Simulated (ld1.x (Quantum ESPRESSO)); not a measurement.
# Pseudopotential generation for terbium: TM, PBEsol

Do these settings give a usable potential? It is generated, then checked for transferability, scattering, ghosts and hardness.

The numbers are computed with ld1.x (Quantum ESPRESSO) 7.5 (PBEsol, scalar-relativistic, spin-unpolarised reference atom).

## 1. The atom and the settings

Typed settings, in words:

* element: terbium (Tb, Z = 65)
* type: norm-conserving Troullier–Martins (Kleinman–Bylander form)
* frozen core: [Xe]
* valence charge: 11
* reference configuration: 4f9 5d0 6s1 6p0 (charge +1)
* partial waves: 6s (bound): rc 3.60 bohr; 5d (bound, empty): rc 2.50 bohr; 4f (bound): rc 0.95 bohr; 6p (bound, empty): rc 4.10 bohr
* local potential: the p channel
* core correction: a·sin(br)/r model core inside 0.70 bohr

The outer shells as boxes (Hund's rule for the drawing; the calculation is spin-unpolarised):

```
[Xe] core
4f [↑↓][↑↓][↑ ][↑ ][↑ ][↑ ][↑ ]
5d [  ][  ][  ][  ][  ]
6s [↑ ]
6p [  ][  ][  ]
```

The nodes and maxima of the atom's own shells, from an earlier all-electron run, set the scale for the radii.

All-electron outer shells of the reference configuration (PBEsol, scalar-relativistic, ld1.x):

```json
{"shell": "5s", "level (eV)": "-53.95", "outermost node (bohr)": "0.64", "outermost maximum (bohr)": "1.18"}
{"shell": "5p", "level (eV)": "-31.27", "outermost node (bohr)": "0.69", "outermost maximum (bohr)": "1.35"}
{"shell": "4f", "level (eV)": "-9.43", "outermost node (bohr)": "–", "outermost maximum (bohr)": "0.56"}
{"shell": "6s", "level (eV)": "-8.73", "outermost node (bohr)": "1.59", "outermost maximum (bohr)": "3.28"}
{"shell": "5d", "level (eV)": "-6.97", "outermost node (bohr)": "0.78", "outermost maximum (bohr)": "2.02"}
{"shell": "6p", "level (eV)": "-5.36", "outermost node (bohr)": "1.92", "outermost maximum (bohr)": "4.21"}
```

## 2. Generating the potential

Tb.in

```
 &input
   title='Tb', zed=65., rel=1, dft='PBESOL', iswitch=3,
   config='[Xe] 4f9 5d0 6s1 6p0',
   nld=4, rlderiv=4.45, eminld=-3.0, emaxld=5.0, deld=0.02
 /
 &inputp
   pseudotype=2, tm=.true., lloc=1,
   nlcc=.true., rcore=0.70,
   file_pseudopw='Tb.UPF', file_wfcaegen='ae.wfc', file_wfcncgen='nc.wfc', file_beta='beta', file_chi='chi'
 /
4
6S  1  0   1.00   0.00  3.60  3.60  0.0
5D  3  2   0.00   0.00  2.50  2.50  0.0
4F  4  3   9.00   0.00  0.95  0.95  0.0
6P  2  1   0.00   0.00  4.10  4.10  0.0
 &test
   configts(1)='4f9 5d0 6s1 6p0'
 /
```

The run is started by

```
ld1.x < Tb.in > Tb.out
```

What the program wrote to Tb.out (without the banner and most projector matrices):

```text
     Program LD1 v.7.5
     --------------------------- All-electron run ----------------------------

     Tb
     scalar relativistic calculation

     atomic number is 65.00
     dft =PBESOL   lsd =0 sic =0 latt =0  beta=0.20 tr2=1.0E-14
     Exchange-correlation= PBESOL
                           (   1   4  10   8   0   0   0)
     mesh =1263 r(mesh) =  99.54529 a.u. xmin = -7.00 dx = 0.01250
     1 Ry =  13.60569312 eV, c = 137.03599908

     n l     nl                  e(Ry)          e(Ha)          e(eV)
     1 0     1S 1( 2.00)     -3810.7047     -1905.3524    -51847.2789
     2 0     2S 1( 2.00)      -632.1038      -316.0519     -8600.2108
     2 1     2P 1( 6.00)      -561.7755      -280.8878     -7643.3451
     3 0     3S 1( 2.00)      -140.5412       -70.2706     -1912.1604
     3 1     3P 1( 6.00)      -118.8568       -59.4284     -1617.1287
     4 0     4S 1( 2.00)       -28.1888       -14.0944      -383.5279
     4 1     4P 1( 6.00)       -21.0500       -10.5250      -286.3995
     3 2     3D 1(10.00)       -90.5994       -45.2997     -1232.6682
     5 0     5S 1( 2.00)        -3.9655        -1.9828       -53.9538
     5 1     5P 1( 6.00)        -2.2983        -1.1491       -31.2700
     4 2     4D 1(10.00)       -11.2564        -5.6282      -153.1506
     4 3     4F 1( 9.00)        -0.6934        -0.3467        -9.4344
     5 2     5D 1( 0.00)        -0.5124        -0.2562        -6.9718
     6 0     6S 1( 1.00)        -0.6417        -0.3208        -8.7302
     6 1     6P 1( 0.00)        -0.3940        -0.1970        -5.3608

     final scf error:  4.3E-15 reached in  34 iterations

     Etot =  -23409.575763 Ry,  -11704.787881 Ha, -318503.503968 eV

     Ekin =   25196.103507 Ry,   12598.051754 Ha,  342810.452216 eV
     Encl =  -57190.621173 Ry,  -28595.310586 Ha, -778118.041190 eV
     Eh   =    9088.518872 Ry,    4544.259436 Ha,  123655.598718 eV
     Exc  =    -503.576970 Ry,    -251.788485 Ha,   -6851.513712 eV

     normalization and overlap integrals

     s(1S/1S) =  1.000000  <r> =   0.0215  <r2> =    0.0006  r(max) =   0.0136
     s(2S/2S) =  1.000000  <r> =   0.0915  <r2> =    0.0099  r(max) =   0.0772
     s(2P/2P) =  1.000000  <r> =   0.0809  <r2> =    0.0080  r(max) =   0.0632
     s(3S/3S) =  1.000000  <r> =   0.2395  <r2> =    0.0655  r(max) =   0.2205
     s(3P/3P) =  1.000000  <r> =   0.2382  <r2> =    0.0657  r(max) =   0.2150
     s(4S/4S) =  1.000000  <r> =   0.5416  <r2> =    0.3311  r(max) =   0.5031
     s(4P/4P) =  1.000000  <r> =   0.5738  <r2> =    0.3747  r(max) =   0.5289
     s(3D/3D) =  1.000000  <r> =   0.2166  <r2> =    0.0551  r(max) =   0.1761
     s(5S/5S) =  1.000000  <r> =   1.3261  <r2> =    1.9808  r(max) =   1.1772
     s(5P/5P) =  1.000000  <r> =   1.5688  <r2> =    2.8028  r(max) =   1.3507
     s(4D/4D) =  1.000000  <r> =   0.6240  <r2> =    0.4522  r(max) =   0.5491
     s(4F/4F) =  1.000000  <r> =   0.9021  <r2> =    1.1228  r(max) =   0.5561
     s(5D/5D) =  1.000000  <r> =   2.7891  <r2> =    9.3929  r(max) =   2.0150
     s(6S/6S) =  1.000000  <r> =   3.7510  <r2> =   15.8319  r(max) =   3.2809
     s(6P/6P) =  1.000000  <r> =   4.8445  <r2> =   26.4333  r(max) =   4.2127

     ------------------------ End of All-electron run ------------------------

     --------------------- Generating NC pseudopotential ---------------------

      Generating local pot.: lloc=1, matching radius rcloc =   4.1000

      Computing core charge for nlcc:

       r > 0.71 : true rho core
       r < 0.71 : rho core = a sin(br)/r    a=  64.35  b=   3.59

      Integrated core pseudo-charge :  25.78

      Wfc   6S  rcut= 3.581  Using Troullier-Martins method

      Wfc   5D  rcut= 2.523  Using Troullier-Martins method

      Wfc   4F  rcut= 0.952  Using Troullier-Martins method

     ------------------- End of pseudopotential generation -------------------

     [... the all-electron block is printed once more ...]


     Computing logarithmic derivative in   4.45658
     Computing logarithmic derivative in   4.45658
     Computing the partial wave expansion
     R is outside the sphere for l=    0 j= 0.00
       no projector for channel:   1
     R is outside the sphere for l=    2 j= 0.00
     R is outside the sphere for l=    3 j= 0.00

     ---------------------- Testing the pseudopotential ----------------------

     Tb
     scalar relativistic calculation

     atomic number is 65.00   valence charge is 11.00
     dft =PBESOL   lsd =0 sic =0 latt =0  beta=0.20 tr2=1.0E-14
     mesh =1263 r(mesh) =  99.54529 xmin = -7.00 dx = 0.01250

     n l     nl             e AE (Ry)        e PS (Ry)    De AE-PS (Ry)
     4 3     4F   1( 9.00)       -0.69342       -0.69329       -0.00012
     3 2     5D   1( 0.00)       -0.51242       -0.51242        0.00000
     1 0     6S   1( 1.00)       -0.64166       -0.64166        0.00000
     2 1     6P   1( 0.00)       -0.39401       -0.39401        0.00000

     eps = 9.5E-15  iter =  9

     Etot =  -23409.575763 Ry,  -11704.787881 Ha, -318503.503968 eV
     Etotps =  -157.413485 Ry,     -78.706743 Ha,   -2141.719573 eV

     Ekin =     307.969483 Ry,     153.984741 Ha,    4190.138274 eV
     Encl =    -151.240370 Ry,     -75.620185 Ha,   -2057.730063 eV
     Ehrt =      89.714452 Ry,      44.857226 Ha,    1220.627304 eV
     Ecxc =     -90.863621 Ry,     -45.431810 Ha,   -1236.262538 eV
     (Ecc =     -62.252154 Ry,     -31.126077 Ha,    -846.983697 eV)
     Epseu=    -312.993429 Ry,    -156.496715 Ha,   -4258.492550 eV

     ---------------------- End of pseudopotential test ----------------------
```

Wall time 3.5 s (1 thread of Neoverse-V1, shared host). This counts the later configuration tests of the new file too.

Partial waves on a coarse radial grid (AE all-electron, PS pseudo):

```
r (bohr)    5d AE   5d PS   4f AE   4f PS
   0.205   0.0929  0.0043  0.4168  0.1724
   0.410  -0.2313  0.0326  0.9751  0.9720
   0.615  -0.1763  0.0985  1.0560  1.1273
   0.820   0.0467  0.1998  0.9299  0.9321
   1.025   0.2611  0.3197  0.7691  0.7691
   1.230   0.4207  0.4348  0.6248  0.6248
   1.435   0.5254  0.5262  0.5061  0.5061
   1.640   0.5864  0.5859  0.4112  0.4112
   1.845   0.6156  0.6156  0.3356  0.3356
   2.050   0.6224  0.6225  0.2755  0.2755
   2.255   0.6140  0.6140  0.2274  0.2274
   2.460   0.5958  0.5958  0.1888  0.1888
   2.665   0.5713  0.5713  0.1576  0.1576
   2.870   0.5432  0.5432  0.1322  0.1322
   3.075   0.5132  0.5132  0.1114  0.1114
   3.280   0.4823  0.4823  0.0943  0.0943
   3.485   0.4513  0.4513  0.0801  0.0801
   3.690   0.4206  0.4206  0.0682  0.0682
   3.895   0.3904  0.3904  0.0582  0.0582
   4.100   0.3610  0.3610  0.0498  0.0498
   4.305   0.3325  0.3325  0.0426  0.0426
   4.510   0.3053  0.3053  0.0365  0.0365
   4.715   0.2794  0.2794  0.0312  0.0312
   4.920   0.2549  0.2549  0.0267  0.0267
   5.125   0.2320  0.2320  0.0229  0.0229
   5.330   0.2107  0.2107  0.0196  0.0196
```

(Continued in part 2 of 2.)
